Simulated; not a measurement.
Debugging a test of scalar relativity of BeCu (the Python package of the program (0.2.0)).

Notebook, run cell by cell (the value of a cell's last expression is shown):

**Cell 1**
```python
import dft as az
import numpy as np
```

**Cell 2**
```python
XC = "b3lyp"
```

**Cell 3**
```python
geometry_ang = [
    ("Be", (0.0, 0.0, 0.0)),
]
molecule = az.Crystal.molecule()
for symbol, xyz in geometry_ang:
    molecule = molecule.atom(symbol, xyz)
```

**Cell 4**
```python
job = molecule.calculation()
job = job.functional(XC)
job = job.spin("collinear", total=1)
job = job.forces()
# a set contracted for a scalar-relativistic Hamiltonian goes with the relativistic run
sets = {"none": "cc-pVTZ", "scalar": "cc-pVTZ-DK"}
found = {kind: job.basis(gaussian=basis).pseudopotentials(relativity=kind).run(threads=1, pin="off").report for kind, basis in sets.items()}
for kind, each in found.items():
    dipole = 4.803205 * np.linalg.norm(each["charge_distribution"]["dipole_moment_e_ang"])
    print(f"{kind:7s} E = {each['free_energy_ev']:.4f} eV  dipole {dipole:.3f} D  largest force component {np.abs(each['forces_ev_ang']).max():.4f} eV/A")
print(f"relativity lowers the total energy by {found['none']['free_energy_ev'] - found['scalar']['free_energy_ev']:.3f} eV")
```
Output:
```text
Traceback (most recent call last):
  File "<cell 4>", line 7, in <module>
    found = {kind: job.basis(gaussian=basis).pseudopotentials(relativity=kind).run(threads=1, pin="off").report for kind, basis in sets.items()}
                   ~~~~~~~~~~~~~~~~~~~~~~~~~~~~~~~~~~~~~~~~~~~~~~~~~~~~~~~~~~~~~~~^^^^^^^^^^^^^^^^^^^^^^
  ...
dft.GaussianBasisError: a molecule whose nuclei and cores have a total charge of 4 cannot have a net charge of 0 together with 1 unpaired electrons
```

Find the fault and give the corrected session.

The fault: an atom is missing. The correction:

```diff
--- before
+++ after
@@
     ("Be", (0.0, 0.0, 0.0)),
+    ("Cu", (0.0, 0.0, 2.095)),
 ]
```

The cells in order, each with its output:

(earlier cells as before)

In [3]:
```python
geometry_ang = [
    ("Be", (0.0, 0.0, 0.0)),
    ("Cu", (0.0, 0.0, 2.095)),
]
molecule = az.Crystal.molecule()
for symbol, xyz in geometry_ang:
    molecule = molecule.atom(symbol, xyz)
```

In [4]:
```python
job = molecule.calculation()
job = job.functional(XC)
job = job.spin("collinear", total=1)
job = job.forces()
# a set contracted for a scalar-relativistic Hamiltonian goes with the relativistic run
sets = {"none": "cc-pVTZ", "scalar": "cc-pVTZ-DK"}
found = {kind: job.basis(gaussian=basis).pseudopotentials(relativity=kind).run(threads=1, pin="off").report for kind, basis in sets.items()}
for kind, each in found.items():
    dipole = 4.803205 * np.linalg.norm(each["charge_distribution"]["dipole_moment_e_ang"])
    print(f"{kind:7s} E = {each['free_energy_ev']:.4f} eV  dipole {dipole:.3f} D  largest force component {np.abs(each['forces_ev_ang']).max():.4f} eV/A")
print(f"relativity lowers the total energy by {found['none']['free_energy_ev'] - found['scalar']['free_energy_ev']:.3f} eV")
```
```text
none    E = -45043.1031 eV  dipole 0.763 D  largest force component 0.0802 eV/A
scalar  E = -45431.1775 eV  dipole 0.628 D  largest force component 0.3026 eV/A
relativity lowers the total energy by 388.074 eV
```

Notes:
- Total energies depend on the basis set; only differences at equal settings carry meaning.
- The geometry is a force-field or estimated start, not a minimum of this method. The basis set changes with the Hamiltonian (a set recontracted for scalar relativity), and most of the change in the total lies in the cores.
- The species is open-shell (spin multiplicity 2).
- b3lyp holds the VWN-RPA fit, as in Gaussian; the form of ORCA and Turbomole is b3lyp5.
- The spin state was assumed, and another may lie lower.
- It ran for 7.3 s on 1 thread of Arm Neoverse V2 (shared host), peak memory 0.27 GiB.
